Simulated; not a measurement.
# Li4SiC2: one candidate of a structure search

Where does this trial cell of Li4SiC2 go when cell and atoms are let free?

Method: DFT PBE, scalar-relativistic, plane waves, PAW.

## Step 1: The system as given

Symmetry: R-3m, No. 166, trigonal system. Conventional cell: a = 4.212 Å, b = 4.212 Å, c = 20.243 Å, α = 90.00°, β = 90.00°, γ = 120.00°. Li (site symmetry 3m) has 3 C at 2.53 Å and 3 Si at 2.67 Å and 3 Li at 2.82 Å in its first shell of neighbours. Li (site symmetry 3m) is surrounded by 4 C at 2.42 to 2.54 Å. Si (site symmetry -3m) has 2 C at 1.80 Å and 6 Li at 2.67 Å in its first shell of neighbours. C (site symmetry 3m) has 1 Si at 1.80 Å and 7 Li at 2.42 to 2.54 Å in its first shell of neighbours.

Coordinates:

```xyz
7
Lattice="2.1061 1.2160 6.7477 -2.1061 1.2160 6.7477 0.0000 -2.4319 6.7477" Properties=species:S:1:pos:R:3 pbc="T T T"
Li    0.0000    0.0000    7.8523
Li    0.0000    0.0000   12.3908
Li    0.0000    0.0000    4.2171
Li    0.0000    0.0000   16.0261
Si    0.0000    0.0000    0.0000
C     0.0000    0.0000    1.8002
C     0.0000    0.0000   18.4429
```

Recipe of the guess: species swapped into a database cell of K4HgAs2 (R-3m, No. 166), with Li on the K sites, Si on the Hg sites and C on the As sites. Lengths come from tabulated atomic sizes and are only a guess.

## Step 2: Probe: one point on a coarse mesh

Input file input.yaml:

```yaml
crystal:
  lattice:
    - [2.10610318, 1.21595924, 6.74771871]
    - [-2.10610318, 1.21595924, 6.74771871]
    - [0.0, -2.43191847, 6.74771871]
  atoms:
    - { symbol: Li, position: [0.38789999, 0.38789999, 0.38789999] }
    - { symbol: Li, position: [0.61210001, 0.61210001, 0.61210001] }
    - { symbol: Li, position: [0.20832001, 0.20832001, 0.20832001] }
    - { symbol: Li, position: [0.79167999, 0.79167999, 0.79167999] }
    - { symbol: Si, position: [0.0, 0.0, 0.0] }
    - { symbol: C, position: [0.08893, 0.08893, 0.08893] }
    - { symbol: C, position: [0.91107, 0.91107, 0.91107] }
basis:
  ecutwfc: 420
kpoints:
  mp_grid: { grid: [6, 6, 6] }
hamiltonian:
  xc: pbe
scf:
  occupations: { method: gaussian, width: 0.1 }
  lower_state_search: "off"
output:
  forces: true
  stress: true
  eigenvalues: true
```

The run is started by

```sh
$ dft run input.yaml --threads 1 --pin off --max-ram 2560MiB --backend cpu --events-out ev --progress --plain --runs-dir out
```

Log, cut to the lines that bear on the results:

```text
[...]
SCF converged after 6 iterations
Free energy (F): -1954.398407 eV
[...]
E sigma→0 (E₀):  -1954.397805 eV
Entropy (-TS):   -0.001203 eV (-0.172 meV/atom)
Fermi energy:    2.867626 eV
[...]
--- Forces (eV/Å), atoms counted from 1 ---
  atom   1  Li     0.00000000     0.00000000     0.67434050
  atom   2  Li     0.00000000    -0.00000000    -0.67434050
  atom   3  Li     0.00000000    -0.00000000    -0.17292180
  atom   4  Li     0.00000000     0.00000000     0.17292180
  atom   5  Si    -0.00000000    -0.00000000     0.00000000
  atom   6  C      0.00000000    -0.00000000    -0.90476513
  atom   7  C      0.00000000     0.00000000     0.90476513
[...]
--- Stress (GPa, compression-positive) ---
       -5.400415      -0.000000       0.000000
        0.000000      -5.400415      -0.000000
        0.000000      -0.000000     -11.042277
  P = ⅓ Tr σ = -7.2810 GPa (-72.810 kbar)
--- Band table (eV; the first three rows and the last of 32) ---
  k-point 0: bands = ["-43.0935", "-43.0889", "-42.8378", "-42.8251", "-8.4801", "-6.7715", "-2.2790", "1.3773", "1.3773", "1.4364", "2.6156", "2.6156", "2.7339", "6.9869", "6.9869", "7.1139", "7.1969", "7.1969"]
[...]
```

Wall time 2.4 s (1 thread of Intel Xeon Platinum 8488C (Sapphire Rapids), shared host); peak memory 0.41 GiB.

From the probe: pressure -7.3 GPa, largest force 0.90 eV/Å, gap on this mesh none (metal). A guess like this is first relaxed loosely on the coarse mesh.

## Step 3: Spin check on a coarse mesh

input.yaml: that of step 2 with these lines changed.

```diff
@@ -11,4 +11,4 @@
     - { symbol: Si, position: [0.0, 0.0, 0.0] }
-    - { symbol: C, position: [0.08893, 0.08893, 0.08893] }
-    - { symbol: C, position: [0.91107, 0.91107, 0.91107] }
+    - { symbol: C, position: [0.08893, 0.08893, 0.08893], spin: 1.0 }
+    - { symbol: C, position: [0.91107, 0.91107, 0.91107], spin: 1.0 }
 basis:
@@ -26 +26,4 @@
   eigenvalues: true
+  populations: true
+magnetization:
+  spin_polarized: true
```

The run is started by

```sh
$ dft run input.yaml --threads 1 --pin off --max-ram 2560MiB --backend cpu --events-out ev --progress --plain --runs-dir out
```

Log, cut to the lines that bear on the results:

```text
[...]
SCF converged after 15 iterations
Magnetization: -0.0000 μB (12.0000 up, 12.0000 down)
Absolute magnetization: 0.0000 μB (∫|ρ↑−ρ↓|, with the PAW one-centre terms)
Spin contamination: 0.0000 ħ² per cell (⟨S²⟩ above its minimum at these occupations)
[...]
Free energy (F): -1954.398407 eV
[...]
E sigma→0 (E₀):  -1954.397805 eV
Entropy (-TS):   -0.001203 eV (-0.172 meV/atom)
Fermi energy:    2.867661 eV
[...]
--- Löwdin populations: 7 sites ---
  site symbol       q [e]    m [muB]
     0     Li      2.3017     0.0000
     1     Li      2.3017     0.0000
     2     Li      2.3430    -0.0000
     3     Li      2.3430    -0.0000
     4     Si      3.9058     0.0000
     5      C      5.2095    -0.0000
     6      C      5.2095    -0.0000
  spilling = 0.016070 (of n_electrons = 24.000000)
```

It took 8.9 s on 1 thread of Intel Xeon Platinum 8488C (Sapphire Rapids), shared host; peak memory 0.47 GiB.

Site by site:

| atom | Löwdin electrons |
| --- | --- |
| Li1 | 2.30 |
| Li2 | 2.30 |
| Li3 | 2.34 |
| Li4 | 2.34 |
| Si5 | 3.91 |
| C6 | 5.21 |
| C7 | 5.21 |

The Löwdin counts miss 0.39 of the 24 electrons, which the atomic orbitals do not span, so they are no charges.

The same cell is solved with trial moments on C. The largest site moment that stays is 0.00 μB and the cell's total 0.00 μB. The workflow keeps spin only above 0.25 μB on a site, so the next run goes without spin.

(Part 1 of 3 ends here.)
